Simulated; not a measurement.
# C₂H₅BSi with the probe Li+: a probe moved round a molecule

How does the energy of C₂H₅BSi (SMILES B1C=C[SiH2]1) with the probe Li+ change over two coordinates at once? A grid of runs gives the map.

The runs use an electronic-structure code; RKS PBE-D4/def2-SVP.

### 1 Where the work starts

SMILES `B1C=C[SiH2]1`, 9 atoms, charge 0, spin multiplicity 1.

Atoms are counted from 1 here; the program's logs count them from 0.

Bond lengths: B1–C2 1.525 Å, B1–Si4 2.007 Å, B1–H5 1.215 Å, C2–C3 1.384 Å, C2–H6 1.104 Å, C3–Si4 1.901 Å, C3–H7 1.109 Å, Si4–H8 1.508 Å, Si4–H9 1.503 Å. Angles: C2–B1–Si4 90.1°, C2–B1–H5 128.0°, Si4–B1–H5 137.2°, B1–C2–C3 93.6°, B1–C2–H6 135.9°, C3–C2–H6 126.5°, C2–C3–Si4 99.2°, C2–C3–H7 125.0°, Si4–C3–H7 135.6°, B1–Si4–C3 65.7°, B1–Si4–H8 126.9°, B1–Si4–H9 118.3°, C3–Si4–H8 118.8°, C3–Si4–H9 110.7°, H8–Si4–H9 108.9°.

Coordinates:

| atom | x (Å) | y (Å) | z (Å) |
| --- | --- | --- | --- |
| B1 | -0.7253 | 0.8594 | -0.4989 |
| C2 | 0.7031 | 1.0609 | -0.0039 |
| C3 | 0.9676 | -0.2960 | 0.0537 |
| Si4 | -0.7892 | -0.9323 | 0.4036 |
| H5 | -1.2801 | 1.4100 | -1.4291 |
| H6 | 1.4493 | 1.8739 | -0.0433 |
| H7 | 1.9526 | -0.7613 | -0.1550 |
| H8 | -1.2248 | -2.2394 | -0.2096 |
| H9 | -1.0533 | -0.9751 | 1.8826 |

This geometry comes from a loose relaxation at PBE in a small basis, which is not shown.

### 4 Plan of the scan

The probe is moved over a plane parallel to the molecule's main plane, 2.93 Å above it (x and y are the axes of that plane, centred on the molecule).

The axes are (1) x of the probe's Li atom: 15 values from −3.99 Å; (2) y of the probe's Li atom: 13 values from −3.42 Å.

Nothing else is relaxed (molecule and probe rigid). Energies count from molecule and probe far apart, each relaxed in its own basis (no counterpoise correction). Points are written as (first, second).

The probe Li+ moves over a plane: parallel to the molecule's main plane, 2.93 Å above it. The molecule is turned into the frame of its main axes, as the inputs below show.

(The set-up runs are not shown.)

### 5 Point (1.14 Å, 0.00 Å)

input.yaml reads:

```yaml
crystal:
  periodic: [false, false, false]
  atoms:
    - { symbol: B, position_ang: [-0.211768, 1.104795, 0.156334] }
    - { symbol: C, position_ang: [-1.083802, -0.087593, -0.221286] }
    - { symbol: C, position_ang: [-0.142178, -1.01366, 0.189949] }
    - { symbol: Si, position_ang: [1.437748, -0.003542, -0.124998] }
    - { symbol: H, position_ang: [-0.525565, 2.08628, 0.799575] }
    - { symbol: H, position_ang: [-2.16328, -0.26812, -0.366451] }
    - { symbol: H, position_ang: [-0.372878, -1.997449, 0.647109] }
    - { symbol: H, position_ang: [2.59793, -0.155282, 0.825801] }
    - { symbol: H, position_ang: [1.925808, -0.211051, -1.530941] }
    - { symbol: Li, position_ang: [1.14, 0.0, 2.93] }
total_charge: 1
basis:
  gaussian: { orbitals: def2-SVP }
hamiltonian:
  xc: pbe
  dispersion: d4
output:
  forces: true
```

On the command line:

```console
$ dft run input.yaml --threads 1 --pin off --max-ram 2560MiB --backend cpu --events-out ev --progress --plain --runs-dir out
```

Further runs follow: all other points of the grid.

**Question.** What will these runs give? Wanted: lowest point; highest computed point; largest force on an atom.

As calculated:

| quantity | value |
| --- | --- |
| lowest point | (0.00 Å, 1.71 Å) [nearest 1 H at 2.23 Å], −74 kJ/mol |
| highest computed point | (−3.99 Å, −3.42 Å), 77 kJ/mol above the lowest |
| largest force on an atom (eV/Å) | 0.23 at (−3.99 Å, −3.42 Å) to 1.62 at (2.28 Å, 0.00 Å); 0.77 at the lowest point |
| time for the whole task | 14 min on 1 thread, shared host |

In words: The lowest computed point is at (0.00 Å, 1.71 Å) [nearest 1 H at 2.23 Å], −74 kJ/mol from molecule and probe far apart, each relaxed in its own basis (no counterpoise correction). The grid is coarse, so the true minimum lies between grid points and may sit elsewhere than the lowest one. The highest computed point, (−3.99 Å, −3.42 Å), lies 77 kJ/mol above the lowest. Near the minimum the well is nearly round, with a curvature of about 0.13 eV/Å². Without a counterpoise correction the wells come out somewhat too deep.

Hardware used for the timed run behind this: one thread of Arm Neoverse V1. The machine was shared with other jobs. The program was a development build.
